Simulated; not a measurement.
# RbAlH4: the cost of one run

Computed with an electronic-structure code (DFT PBE, scalar-relativistic, plane waves, PAW, unless a step's input says otherwise).

## (1) The starting structure

Symmetry: P4/mmm, No. 123, tetragonal system. Conventional cell: a = 4.505 Å, b = 4.505 Å, c = 6.292 Å, α = 90.00°, β = 90.00°, γ = 90.00°. Around Rb (site symmetry 4/mmm) lie 6 H at 2.25 to 2.28 Å. Around Al (site symmetry 4/mmm) lie 8 H at 3.30 Å. Around H (site symmetry 4mm) lie 1 H at 1.74 Å and 1 Rb at 2.28 Å. H (site symmetry mmm) is surrounded by 2 Rb at 2.25 Å.

Structure file:

```
Rb Al H
1.0
     4.50511    0.00000    0.00000
     0.00000    4.50511    0.00000
     0.00000    0.00000    6.29228
Rb Al H
1 1 4
Direct
  0.00000 0.00000 0.00000
  0.50000 0.50000 0.50000
  0.00000 0.00000 0.63840
  0.50000 0.00000 0.00000
  0.00000 0.50000 0.00000
  0.00000 0.00000 0.36160
```

The cell is invented: perovskite family, Dion-Jacobson layers, n = 1 (P4/mmm, No. 123). The dimensions are guesses.

## (2) Probe: one point on a coarse mesh

input.yaml

```yaml
crystal:
  lattice:
    - [4.50510586, 0.0, 0.0]
    - [0.0, 4.50510586, 0.0]
    - [0.0, 0.0, 6.29228032]
  atoms:
    - { symbol: Rb, position: [0.0, 0.0, 0.0] }
    - { symbol: Al, position: [0.5, 0.5, 0.5] }
    - { symbol: H, position: [0.0, 0.0, 0.63839723] }
    - { symbol: H, position: [0.5, 0.0, 0.0] }
    - { symbol: H, position: [0.0, 0.5, 0.0] }
    - { symbol: H, position: [0.0, 0.0, 0.36160277] }
basis:
  ecutwfc: 420
kpoints:
  mp_grid: { grid: [4, 4, 4] }
hamiltonian:
  xc: pbe
scf:
  occupations: { method: gaussian, width: 0.1 }
  lower_state_search: "off"
output:
  forces: true
  stress: true
  eigenvalues: true
```

The run is started by

```
> dft run input.yaml --threads 1 --pin off --max-ram 2048MiB --backend cpu --events-out ev --progress --plain --runs-dir out
```

What time and memory should one allow on 1 thread of Arm Neoverse V1, shared host?

About 2.8 s, with a peak of 0.33 GiB.
